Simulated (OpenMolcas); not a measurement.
**doublet [MnClO3]−: ROMP2/aug-pcseg-1**

Aim: the energy of doublet [MnClO3]−. 

The calculation is run with OpenMolcas 26.06.

## Step 1: The system as given

[MnClO3]− has 5 atoms, charge -1, and is taken as a doublet. SMILES of the parent species: `[O]=[Mn](=[O])(=[O])[Cl]`. The shape comes from GFN2-xTB, which is rough for such elements, and wasn't checked as a minimum. That shape belongs to the parent species and isn't relaxed for this state.

Bond lengths: O1–Mn2 1.473 Å, Mn2–O3 1.473 Å, Mn2–O4 1.473 Å, Mn2–Cl5 1.937 Å. Angles: O1–Mn2–O3 111.4°, O1–Mn2–O4 111.4°, O1–Mn2–Cl5 107.5°, O3–Mn2–O4 111.4°, O3–Mn2–Cl5 107.5°, O4–Mn2–Cl5 107.5°.

## Step 2: The energy at ROMP2/aug-pcseg-1

struct.xyz reads:

```xyz
5

O     -0.527090    -0.361680     1.372250
Mn    -0.001200    -0.120450     0.017760
O      1.384870    -0.601200    -0.113180
O     -0.874320    -0.711900    -1.010350
Cl     0.017750     1.795220    -0.266480
```

job.input reads:

```
* ClMnO3 ROMP2

&GATEWAY
 BASLIB
 $CurrDir
 COORD
 struct.xyz
 BASIS
 aug-pcseg-1
 GROUP
 NoSym

&SEWARD

&SCF
 UHF
 CHARGE
 -1
 SPIN
 2
 PRORBITALS
 0

&RASSCF
 FILEORB
 $Project.UnaOrb
 SPIN
 2
 NACTEL
 1 0 0
 INACTIVE
 33
 RAS2
 1
 OUTORBITALS
 Canonical
 ORBLISTING
 Nothing

&CASPT2
 IPEA
 0.0
 FROZEN
 14
```

The basis set aug-pcseg-1 is read from a file made from the Basis Set Exchange's data (not shown).

The run is started by

```console
$ export MOLCAS_MEM=1860
$ pymolcas job.input > job.log
```

Output:

```text
--- Start Module: gateway ---
[...]
--- Stop Module: gateway /rc=_RC_ALL_IS_WELL_ ---
[...]
      Basis functions          143
[...]
       Convergence after  79 Iterations
[...]
::    Total SCF energy                              -1833.3290444840
[...]
      Total spin, S                                     1.0871482574
[...]
--- Start Module: rasscf ---
[...]
      Number of active orbitals                  1
[...]
      Spin quantum number                      0.5
[...]
      Active orbitals                            1
[...]
      Number of CSFs                             1
[...]
      Number of root(s) required                 1
[...]
      Convergence after 25 iterations
[...]
      printout of CI-coefficients larger than  0.05 for root  1
      energy=   -1833.267351
      conf/sym  1     Coeff  Weight
             1  u   1.00000 1.00000
      Natural orbitals and occupation numbers for root  1
      sym 1:   1.000000
      ************************************************************************************************************************
      *                                                    Final results                                                     *
[...]
::    RASSCF root number  1 Total energy:  -1833.26735106
[...]
      Total electronic charge=   67.000000
      Total            charge=   -1.000000
[...]
      Dipole Moment (debye):
      Origin of the operator (angstrom)=    0.0021    0.2130   -0.0317
                   X= -2.3142E-01               Y=  1.5579E+00               Z= -5.5044E-01           Total=  1.6684E+00
      Center of Charge (angstrom)
[...]
--- Stop Module: rasscf /rc=_RC_ALL_IS_WELL_ ---
[...]
--- Start Module: caspt2 ---
[...]
 ###    WARNING: User changed nr of frozen orbitals.                         ###
 ###############################################################################
[...]
      E2 (Variational):          -1.5180612827
      Total energy:           -1834.7854123424
[...]
      Reference weight:           0.61165
[...]
::    CASPT2 Root  1     Total energy:  -1834.78541234
[...]
--- Stop Module: caspt2 /rc=_RC_ALL_IS_WELL_ ---
[...]
```

Wall time 3.1 min (1 thread of Arm Neoverse V2, shared host); peak memory 1.2 GiB.

## Step 3: Summary of results

At ROMP2/aug-pcseg-1, 14 core orbitals frozen:

| quantity | value |
| --- | --- |
| total energy | -1834.78541 Eh |
